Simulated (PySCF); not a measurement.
# C3N3Yb (Yb(CN)3-): the cost of one run

Program: PySCF 2.14.0. Level of theory: PBE0, Yb lcecp-0-SVP with ECP60, C def2-SVP, N def2-SVP; scalar-relativistic core potentials, no spin–orbit coupling. These are calculated values, not measurements.

1 further run of the same task is left out (for a known fault of the program).

## Step 1: Starting geometry

7 atoms, charge -1, spin multiplicity 1.

Bond lengths: Yb1–C2 2.544 Å, Yb1–C4 2.544 Å, Yb1–C6 2.544 Å, C2–N3 1.170 Å, C4–N5 1.170 Å, C6–N7 1.170 Å. Angles: C2–Yb1–C4 120.0°, C2–Yb1–C6 120.0°, C4–Yb1–C6 120.0°, Yb1–C2–N3 180.0°, Yb1–C4–N5 180.0°, Yb1–C6–N7 180.0°.

Coordinates:

```xyz
7
charge -1, multiplicity 1
Yb    0.00000    0.00000    0.00000
C     2.54360    0.00000    0.00000
N     3.71360    0.00000    0.00000
C    -1.27180    2.20280    0.00000
N    -1.85680    3.21610    0.00000
C    -1.27180   -2.20280    0.00000
N    -1.85680   -3.21610    0.00000
```

Formal oxidation states: Yb +2. Each metal's 14 4f electrons lie in its core potential, so multiplicities, spins and levels count the valence alone.

## Step 2: SCF at the start, singlet

run.py (the lines that set the calculation)

```python
mol = gto.M(atom='''
Yb     0.00000     0.00000     0.00000
C      2.54360     0.00000     0.00000
N      3.71360     0.00000     0.00000
C     -1.27180     2.20280     0.00000
N     -1.85680     3.21610     0.00000
C     -1.27180    -2.20280     0.00000
N     -1.85680    -3.21610     0.00000''',
    basis={'Yb': 'lcecp-0-SVP', 'C': 'def2-SVP', 'N': 'def2-SVP'},
    ecp={'Yb': 'lcecp-0-SVP'},
    charge=-1, spin=0)
mf = dft.RKS(mol, xc='PBE0')
mf.grids.atom_grid = (50, 194)  # f atoms: unpruned, at least (60, 302)
mf = mf.density_fit()  # fitting sets: Yb AutoAux, C def2-universal-JKFIT, N def2-universal-JKFIT
mf.conv_tol = 1e-08; mf.max_cycle = 55
mf.kernel(dm0)  # dm0: free metal ions and neutral atoms
```

Command:

```bash
OMP_NUM_THREADS=2 python run.py
```

Q: Estimate wall time and peak memory on 2 threads of Arm Neoverse V1, shared host.

About 3.8 s, with a peak of 0.59 GiB.
